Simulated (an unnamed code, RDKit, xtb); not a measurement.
# Isomers of C3H4F2O3, a sample narrowed down, part 2 of 2

A sample of isomers of C3H4F2O3 is drawn. Aim: find which of them has the lowest free energy at 298.15 K, then its properties. The sample is small against all isomers, and the most stable one of this formula need not be in it.

xtb, the unnamed code and PySCF; isolated molecules. Earlier steps stand in the parts before.

## 6. After refinement

```
label     spin  r2SCAN-D4/def2-SVP (kcal/mol)  r2SCAN-D4/def2-SVP, relaxed (kcal/mol)  time
c045a  singlet                            0.0                                     0.0  44 s
c944a  singlet                            2.5                                     2.6  18 s
c062a  singlet                            5.6                                     5.8  11 s
c894a  singlet                            7.4                                     7.5  27 s
c351c  singlet                            8.9                                     9.2  15 s
c826d  singlet                           11.5                                    11.6  26 s
```

c045a: Bond lengths: C3–F4 1.343 Å, C3–F5 1.335 Å, C1–O6 1.431 Å, C2–O6 1.324 Å, C2–O7 1.203 Å, C2–O8 1.357 Å, C3–O8 1.392 Å, C1–H9 1.100 Å, C1–H10 1.095 Å, C1–H11 1.100 Å, C3–H12 1.101 Å. Some angles: F4–C3–F5 108.5°, F4–C3–O8 109.0°, F5–C3–O8 106.2°, C1–O6–C2 114.7°, O6–C2–O7 127.1°, O6–C2–O8 107.4°, O7–C2–O8 125.5°, C2–O8–C3 115.6°, F4–C3–H12 109.6°, F5–C3–H12 111.3°.

c944a: Bond lengths: C1–C2 1.517 Å, C3–F4 1.366 Å, C3–F5 1.336 Å, C1–O6 1.205 Å, C1–O7 1.344 Å, C2–O8 1.404 Å, C3–O8 1.368 Å, O7–H9 0.974 Å, C2–H10 1.106 Å, C2–H11 1.100 Å, C3–H12 1.104 Å. Some angles: C1–C2–O8 112.7°, C2–C1–O6 125.7°, C2–C1–O7 110.2°, O6–C1–O7 124.1°, F4–C3–F5 108.0°, F4–C3–O8 109.9°, F5–C3–O8 106.4°, C2–O8–C3 115.8°, C1–C2–H10 108.9°, C1–C2–H11 108.7°.

c062a: Bond lengths: C2–C3 1.540 Å, C2–F4 1.367 Å, C2–F5 1.367 Å, C1–O6 1.431 Å, C2–O6 1.336 Å, C3–O7 1.199 Å, C3–O8 1.337 Å, C1–H9 1.100 Å, C1–H10 1.100 Å, C1–H11 1.096 Å, O8–H12 0.973 Å. Some angles: C2–C3–O7 124.9°, C2–C3–O8 109.5°, O7–C3–O8 125.5°, C3–C2–F4 108.8°, C3–C2–F5 108.9°, C3–C2–O6 109.7°, F4–C2–F5 105.1°, F4–C2–O6 112.0°, F5–C2–O6 112.0°, C1–O6–C2 115.3°.

c894a: Bond lengths: C2–F4 1.350 Å, C2–F5 1.352 Å, C1–O6 1.430 Å, C2–O6 1.339 Å, C2–O7 1.387 Å, C3–O7 1.370 Å, C3–O8 1.191 Å, C1–H9 1.096 Å, C1–H10 1.101 Å, C1–H11 1.100 Å, C3–H12 1.110 Å. Some angles: F4–C2–F5 105.9°, F4–C2–O6 112.1°, F4–C2–O7 105.6°, F5–C2–O6 112.5°, F5–C2–O7 110.5°, O6–C2–O7 109.9°, C1–O6–C2 115.6°, C2–O7–C3 118.9°, O7–C3–O8 126.3°, O6–C1–H9 105.9°.

## 7. Are they minima? Harmonic frequencies

The lowest few in one piece go on as finalists (c826d drops out). In this search the thermal terms come from GFN2-xTB at its own nearest minimum. The first, c045a:

The input, start.xyz:

```xyz
12
c045a
C     -0.520088    -0.265317    -2.366188
C      1.013662     1.431445    -1.972408
C      2.695712     3.021088    -1.740413
F      2.452060     3.918967    -2.709166
F      4.013902     2.962793    -1.540311
O      0.812711     0.236877    -2.507354
O      0.207131     2.112672    -1.394977
O      2.313395     1.758969    -2.185768
H     -1.239539     0.415048    -2.844418
H     -0.523238    -1.241473    -2.863329
H     -0.780305    -0.372253    -1.303039
H      2.163645     3.314220    -0.821884
```

The run is started by

```sh
$ xtb start.xyz --gfn 2 --ohess tight
```

The log of the run (excerpt; [...] marks lines left out):

```text
* xtb version 6.7.1
[...]
          :  # basis functions                  36          :
[...]
          :  # electrons                        48          :
[...]
          :  Hamiltonian                  GFN2-xTB          :
[...]
          :  net charge                          0          :
          :  unpaired electrons                  0          :
[...]
   *** convergence criteria satisfied after 10 iterations ***
[...]
   *** GEOMETRY OPTIMIZATION CONVERGED AFTER 20 ITERATIONS ***
[...]
   *** convergence criteria satisfied after 3 iterations ***
[...]
         ::                     SUMMARY                     ::
         :::::::::::::::::::::::::::::::::::::::::::::::::::::
         :: total energy             -30.153682702514 Eh    ::
         :: gradient norm              0.000576530374 Eh/a0 ::
         :: HOMO-LUMO gap              6.257185496692 eV    ::
         ::.................................................::
         :: SCC energy               -30.325319073692 Eh    ::
         :: -> isotropic ES            0.087772643441 Eh    ::
         :: -> anisotropic ES          0.000564269233 Eh    ::
         :: -> anisotropic XC         -0.017378958688 Eh    ::
         :: -> dispersion             -0.006256682009 Eh    ::
         :: repulsion energy           0.171636371178 Eh    ::
         :: add. restraining           0.000000000000 Eh    ::
         :: total charge               0.000000000000 e     ::
         :::::::::::::::::::::::::::::::::::::::::::::::::::::
[...]
        24        2.0000           -0.4859155             -13.2224 (HOMO)
        25                         -0.2559680              -6.9652 (LUMO)
[...]
molecular dipole:
                 x           y           z       tot (Debye)
 q only:       -1.094      -0.970      -0.047
   full:       -1.159      -0.944       0.008       3.798
molecular quadrupole (traceless):
[...]
          | TOTAL ENERGY              -30.153682702516 Eh   |
          | TOTAL ENTHALPY            -30.068189514202 Eh   |
          | TOTAL FREE ENERGY         -30.111801338518 Eh   |
          | GRADIENT NORM               0.000576364374 Eh/α |
[...]
```

## 8. Zero-point energy and free-energy terms

As xtb prints them, at 298.15 K, with its own treatment of low modes:

```
label           SMILES     spin  lowest mode (cm⁻¹)  zero-point (kcal/mol)  G − E (kcal/mol)
c045a    COC(=O)OC(F)F  singlet                  34                   47.7              26.3
c944a    O=C(O)COC(F)F  singlet                  36                   47.6              26.6
c062a  COC(F)(F)C(=O)O  singlet                  17                   47.0              26.0
c894a    COC(F)(F)OC=O  singlet                  72                   47.0              26.1
c351c      O=C(OCF)OCF  singlet                  50                   48.1              27.1
```

## 9. The final energy

Single points at CCSD(T)/def2-SVP + MP2/def2-TZVPP - MP2/def2-SVP on the refined geometries decide the order.

c045a, CCSD(T)/def2-SVP:

The input, input.yaml:

```yaml
crystal:
  periodic: [false, false, false]
  atoms:
    - {symbol: C, position_ang: [-0.520088, -0.265317, -2.366188]}
    - {symbol: C, position_ang: [1.013662, 1.431445, -1.972408]}
    - {symbol: C, position_ang: [2.695712, 3.021088, -1.740413]}
    - {symbol: F, position_ang: [2.452060, 3.918967, -2.709166]}
    - {symbol: F, position_ang: [4.013902, 2.962793, -1.540311]}
    - {symbol: O, position_ang: [0.812711, 0.236877, -2.507354]}
    - {symbol: O, position_ang: [0.207131, 2.112672, -1.394977]}
    - {symbol: O, position_ang: [2.313395, 1.758969, -2.185768]}
    - {symbol: H, position_ang: [-1.239539, 0.415048, -2.844418]}
    - {symbol: H, position_ang: [-0.523238, -1.241473, -2.863329]}
    - {symbol: H, position_ang: [-0.780305, -0.372253, -1.303039]}
    - {symbol: H, position_ang: [2.163645, 3.314220, -0.821884]}
basis:
  gaussian: {orbitals: def2-SVP}
correlation: {method: ccsd_t, frozen_orbitals: {C: 1, O: 1, F: 1, H: 0}}
```

The run is started by

```sh
$ dft run input.yaml --threads 4 --pin off --max-ram 7830MiB --events-out events.jsonl --progress --plain --runs-dir runs
```

The log of the run (excerpt; [...] marks lines left out):

```text
Warning: RAYON_NUM_THREADS=4 ignored (pool sized by the plan → 4); use --threads N
Functional definition: HF
  name "HF"
[...]
1292 factors; integrals over basis functions are off by at most 1.4e-3 eV
[...]
mean field -14666.91985381 eV, -538.9993630321 hartree, gradient 1.7e-6 eV, S^2 0.000000; 0 other end points of the search recorded, 0 dependent functions left out
8 core orbitals not correlated: weight in the atoms' cores, before any rotation towards them, 1.000 or more for the frozen orbitals, at most 0.000 for the correlated occupied ones
reference -14666.91985381 eV, -538.9993630321 hartree; 24, 24 occupied and 100, 100 virtual orbitals, 1292 factors
second order -35.41437991 eV of doubles, -0.00000000 eV of singles
cycle   1  -35.30079772 eV  change    1.1e-1 eV  update   1.4e-1
[...]
cycle   9  -36.35585266 eV  change    3.1e-6 eV  update   2.1e-5
perturbative correction -0.96059565 eV, -0.0353012392 hartree
Total energy: -14704.23630212 eV, -540.3707172134 hartree
```

Run time: 29 s. Hardware: 4 threads of Arm Neoverse V1, shared host; peak memory 1.1 GiB.

## 10. c045a at MP2/def2-TZVPP

The input, input.yaml:

```yaml
basis:
  gaussian:
    orbitals: def2-TZVPP
crystal:
  periodic: [false, false, false]
  atoms:
    - symbol: C
      position_ang: [-0.520088, -0.265317, -2.366188]
    - symbol: C
      position_ang: [1.013662, 1.431445, -1.972408]
    - symbol: C
      position_ang: [2.695712, 3.021088, -1.740413]
    - symbol: F
      position_ang: [2.452060, 3.918967, -2.709166]
    - symbol: F
      position_ang: [4.013902, 2.962793, -1.540311]
    - symbol: O
      position_ang: [0.812711, 0.236877, -2.507354]
    - symbol: O
      position_ang: [0.207131, 2.112672, -1.394977]
    - symbol: O
      position_ang: [2.313395, 1.758969, -2.185768]
    - symbol: H
      position_ang: [-1.239539, 0.415048, -2.844418]
    - symbol: H
      position_ang: [-0.523238, -1.241473, -2.863329]
    - symbol: H
      position_ang: [-0.780305, -0.372253, -1.303039]
    - symbol: H
      position_ang: [2.163645, 3.314220, -0.821884]
correlation:
  method: mp2
  frozen_orbitals: {C: 1, O: 1, F: 1, H: 0}
```

The run is started by

```sh
$ dft run input.yaml --threads 4 --pin off --max-ram 7830MiB --events-out events.jsonl --progress --plain --runs-dir runs
```

The log of the run:

```text
Warning: RAYON_NUM_THREADS=4 ignored (pool sized by the plan → 4); use --threads N
Functional definition: HF
  name "HF"
  exchange = exact_x
  correlation = 0
1940 factors; integrals over basis functions are off by at most 1.0e-3 eV
mean field evaluation 1: about -14678.3440 eV, gradient 5.7e1 eV
mean field evaluation 2: about -14678.7806 eV, gradient 5.7e1 eV
mean field evaluation 4: about -14684.6869 eV, gradient 5.3e0 eV
mean field evaluation 8: about -14684.7823 eV, gradient 5.6e-1 eV
mean field evaluation 16: about -14684.7839 eV, gradient 2.5e-6 eV
mean field -14684.78388060 eV, -539.6558539079 hartree, gradient 2.5e-6 eV, S^2 0.000000; 0 other end points of the search recorded, 0 dependent functions left out
8 core orbitals not correlated: weight in the atoms' cores, before any rotation towards them, 1.000 or more for the frozen orbitals, at most 0.000 for the correlated occupied ones
reference -14684.78388060 eV, -539.6558539079 hartree; 24, 24 occupied and 272, 272 virtual orbitals, 1940 factors
second order -45.42106998 eV of doubles, -0.00000000 eV of singles
Total energy: -14730.20495058 eV, -541.3250474421 hartree
```

Wall time 6.6 s (4 threads of Arm Neoverse V1, shared host); peak memory 0.93 GiB.

## 11. c944a at CCSD(T)/def2-SVP

The input, input.yaml:

```yaml
crystal:
  periodic: [false, false, false]
  atoms:
    - {symbol: C, position_ang: [-3.095059, 0.684874, -1.476493]}
    - {symbol: C, position_ang: [-2.147132, 1.867574, -1.404953]}
    - {symbol: C, position_ang: [-1.014326, 1.417770, 0.601918]}
    - {symbol: F, position_ang: [-1.408410, 2.595259, 1.170106]}
    - {symbol: F, position_ang: [0.225091, 1.151700, 1.022557]}
    - {symbol: O, position_ang: [-2.945960, -0.370104, -0.913527]}
    - {symbol: O, position_ang: [-4.151766, 0.981996, -2.251881]}
    - {symbol: O, position_ang: [-0.940554, 1.557474, -0.757150]}
    - {symbol: H, position_ang: [-4.732159, 0.200167, -2.248350]}
    - {symbol: H, position_ang: [-2.670326, 2.716589, -0.926683]}
    - {symbol: H, position_ang: [-1.896513, 2.182011, -2.429025]}
    - {symbol: H, position_ang: [-1.708916, 0.625704, 0.932305]}
basis:
  gaussian:
    orbitals: def2-SVP
magnetization:
  spin_polarized: false
correlation:
  method: ccsd_t
  frozen_orbitals: {C: 1, O: 1, F: 1, H: 0}
```

The run is started by

```sh
$ dft run input.yaml --threads 4 --pin off --max-ram 7830MiB --events-out events.jsonl --progress --plain --runs-dir runs
```

The log of the run (excerpt; [...] marks lines left out):

```text
Warning: RAYON_NUM_THREADS=4 ignored (pool sized by the plan → 4); use --threads N
Functional definition: HF
  name "HF"
[...]
1293 factors; integrals over basis functions are off by at most 1.4e-3 eV
[...]
mean field -14666.75248841 eV, -538.9932124672 hartree, gradient 1.6e-6 eV, S^2 0.000000; 0 other end points of the search recorded, 0 dependent functions left out
8 core orbitals not correlated: weight in the atoms' cores, before any rotation towards them, 1.000 or more for the frozen orbitals, at most 0.000 for the correlated occupied ones
reference -14666.75248841 eV, -538.9932124672 hartree; 24, 24 occupied and 100, 100 virtual orbitals, 1293 factors
second order -35.49943841 eV of doubles, -0.00000000 eV of singles
cycle   1  -35.39887593 eV  change    1.0e-1 eV  update   1.4e-1
[...]
cycle   9  -36.44105489 eV  change   -3.3e-5 eV  update   2.5e-5
perturbative correction -0.95680989 eV, -0.0351621150 hartree
Total energy: -14704.15035319 eV, -540.3675586488 hartree
```

It took 29 s on 4 threads of Arm Neoverse V1, shared host; peak memory 1.1 GiB.

## 12. Free energies and the winner

Energies in kcal/mol from c045a; G adds the thermal terms to the CCSD(T)/def2-SVP + MP2/def2-TZVPP - MP2/def2-SVP energy. The columns left of the relaxed level are at the tight-binding geometries.

| label | SMILES | spin | GFN2-xTB | HF/STO-3G | r2SCAN-D4/def2-SVP | r2SCAN-D4/def2-SVP, relaxed | HF/def2-SVP | MP2/def2-SVP | CCSD(T)/def2-SVP + MP2/def2-TZVPP - MP2/def2-SVP | G | share at equilibrium | T1 |
| --- | --- | --- | --- | --- | --- | --- | --- | --- | --- | --- | --- | --- |
| c045a | COC(=O)OC(F)F | singlet | 0.0 | 0.0 | 0.0 | 0.0 | 0.0 | 0.0 | 0.0 | 0.0 | 89.1 % | 0.013 |
| c944a | O=C(O)COC(F)F | singlet | 12.6 | 13.2 | 2.5 | 2.6 | 3.9 | 1.9 | 0.9 | 1.2 | 10.9 % | 0.014 |
| c062a | COC(F)(F)C(=O)O | singlet | 15.6 | 15.0 | 5.6 | 5.8 | 10.4 | 5.5 | 6.4 | 6.1 | < 0.1 % | 0.014 |
| c351c | O=C(OCF)OCF | singlet | 3.6 | 5.9 | 8.9 | 9.2 | 7.7 | 8.7 | 6.2 | 7.0 | < 0.1 % | 0.014 |
| c894a | COC(F)(F)OC=O | singlet | 9.0 | 4.1 | 7.4 | 7.5 | 9.0 | 7.0 | 8.8 | 8.6 | < 0.1 % | 0.014 |

Lowest found: c045a, `COC(=O)OC(F)F`, a singlet. Bond lengths: C3–F4 1.343 Å, C3–F5 1.335 Å, C1–O6 1.431 Å, C2–O6 1.324 Å, C2–O7 1.203 Å, C2–O8 1.357 Å, C3–O8 1.392 Å, C1–H9 1.100 Å, C1–H10 1.095 Å, C1–H11 1.100 Å, C3–H12 1.101 Å. Some angles: F4–C3–F5 108.5°, F4–C3–O8 109.0°, F5–C3–O8 106.2°, C1–O6–C2 114.7°, O6–C2–O7 127.1°, O6–C2–O8 107.4°, O7–C2–O8 125.5°, C2–O8–C3 115.6°, F4–C3–H12 109.6°, F5–C3–H12 111.3°.

```xyz
12

C    -0.5201   -0.2653   -2.3662
C     1.0137    1.4314   -1.9724
C     2.6957    3.0211   -1.7404
F     2.4521    3.9190   -2.7092
F     4.0139    2.9628   -1.5403
O     0.8127    0.2369   -2.5074
O     0.2071    2.1127   -1.3950
O     2.3134    1.7590   -2.1858
H    -1.2395    0.4150   -2.8444
H    -0.5232   -1.2415   -2.8633
H    -0.7803   -0.3723   -1.3030
H     2.1636    3.3142   -0.8219
```

## 13. Outcome

This closing draws on all 2 parts.

| quantity | value |
| --- | --- |
| lowest structure found | COC(=O)OC(F)F, singlet |
| next finalist | O=C(O)COC(F)F, singlet, 1.2 kcal/mol higher in G |
| share at equilibrium, among the finalists | 89.1 % |
| funnel | 24 starts, 23 minima at GFN2-xTB, 19 screening runs, 6 relaxed, 5 ranked |

What this shows: The lowest structure found is `COC(=O)OC(F)F`. Its margin of 1.2 kcal/mol is inside the likely error of CCSD(T)/def2-SVP + MP2/def2-TZVPP - MP2/def2-SVP with harmonic terms (about 1.5 kcal/mol), so the order of the first two is not settled. r2SCAN-D4/def2-SVP, r2SCAN-D4/def2-SVP, relaxed, HF/def2-SVP and MP2/def2-SVP already put its bonding pattern lowest among the structures in one piece; GFN2-xTB and HF/STO-3G favour the singlet FC1(F)OCOCO1 (c777a, not a finalist). 7 minima inside the window were never screened. Lowest found is not proven lowest: the search is finite, and each finalist counts with one conformer. Only 10 drawn patterns were tried, so whole families of isomers are missing, and the result ranks this sample alone. The lowest isomer need not be the one that is made and kept in a bottle, which depends on barriers.
